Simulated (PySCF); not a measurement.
# C5H5Tm (Tm(Cp)+): the cost of one run

Program: PySCF 2.14.0. Level of theory: PBE0, Tm lcecp-0-SVP with ECP59, C def2-SVP, H def2-SVP; scalar-relativistic core potentials, no spin–orbit coupling. These are calculated values, not measurements.

1 further run of the same task is left out (for a known fault of the program).

## 1. The starting structure

11 atoms, charge 1, spin multiplicity 1.

Bond lengths: Tm1–C2 2.690 Å, Tm1–C3 2.690 Å, Tm1–C4 2.690 Å, Tm1–C5 2.690 Å, Tm1–C6 2.690 Å, C2–C3 1.422 Å, C2–C6 1.422 Å, C2–H7 1.091 Å, C3–C4 1.422 Å, C3–H8 1.091 Å, C4–C5 1.422 Å, C4–H9 1.091 Å, C5–C6 1.422 Å, C5–H10 1.091 Å, C6–H11 1.091 Å. Angles: C2–Tm1–C3 30.7°, C2–Tm1–C4 50.7°, C2–Tm1–C5 50.7°, C2–Tm1–C6 30.7°, C3–Tm1–C4 30.7°, C3–Tm1–C5 50.7°, C3–Tm1–C6 50.7°, C4–Tm1–C5 30.7°, C4–Tm1–C6 50.7°, C5–Tm1–C6 30.7°, Tm1–C2–C3 74.7°, Tm1–C2–C6 74.7°, Tm1–C2–H7 119.4°, C3–C2–C6 108.0°, C3–C2–H7 126.0°, C6–C2–H7 126.0°, Tm1–C3–C2 74.7°, Tm1–C3–C4 74.7° and more.

As a file:

| atom | x (Å) | y (Å) | z (Å) |
| --- | --- | --- | --- |
| Tm1 | 0.0000 | 0.0000 | 0.0000 |
| C2 | 1.2100 | 0.0000 | 2.4025 |
| C3 | 0.3739 | 1.1508 | 2.4025 |
| C4 | -0.9789 | 0.7112 | 2.4025 |
| C5 | -0.9789 | -0.7112 | 2.4025 |
| C6 | 0.3739 | -1.1508 | 2.4025 |
| H7 | 2.3000 | 0.0000 | 2.4525 |
| H8 | 0.7107 | 2.1874 | 2.4525 |
| H9 | -1.8607 | 1.3519 | 2.4525 |
| H10 | -1.8607 | -1.3519 | 2.4525 |
| H11 | 0.7107 | -2.1874 | 2.4525 |

Formal oxidation states: Tm +2. Ligands: Cp is cyclopentadienyl. Each metal's 13 4f electrons lie in its core potential, so multiplicities, spins and levels count the valence alone.

## 2. SCF at the start, singlet

The input, run.py (the lines that set the calculation):

```python
mol = gto.M(atom='''
Tm     0.00000     0.00000     0.00000
C      1.21000     0.00000     2.40250
C      0.37390     1.15080     2.40250
C     -0.97890     0.71120     2.40250
C     -0.97890    -0.71120     2.40250
C      0.37390    -1.15080     2.40250
H      2.30000     0.00000     2.45250
H      0.71070     2.18740     2.45250
H     -1.86070     1.35190     2.45250
H     -1.86070    -1.35190     2.45250
H      0.71070    -2.18740     2.45250''',
    basis={'Tm': 'lcecp-0-SVP', 'C': 'def2-SVP', 'H': 'def2-SVP'},
    ecp={'Tm': 'lcecp-0-SVP'},
    charge=1, spin=0)
mf = dft.RKS(mol, xc='PBE0')
mf.grids.atom_grid = (50, 194)  # f atoms: unpruned, at least (60, 302)
mf = mf.density_fit()  # fitting sets: Tm AutoAux, C def2-universal-JKFIT, H def2-universal-JKFIT
mf.conv_tol = 1e-08; mf.max_cycle = 55
mf.kernel(dm0)  # dm0: free metal ions and neutral atoms
```

The run is started by

```sh
$ OMP_NUM_THREADS=2 python run.py
```

What time and memory should one allow on 2 threads of AMD EPYC 9B45 (Zen 5), shared host?

About 2.3 s, with a peak of 0.75 GiB.
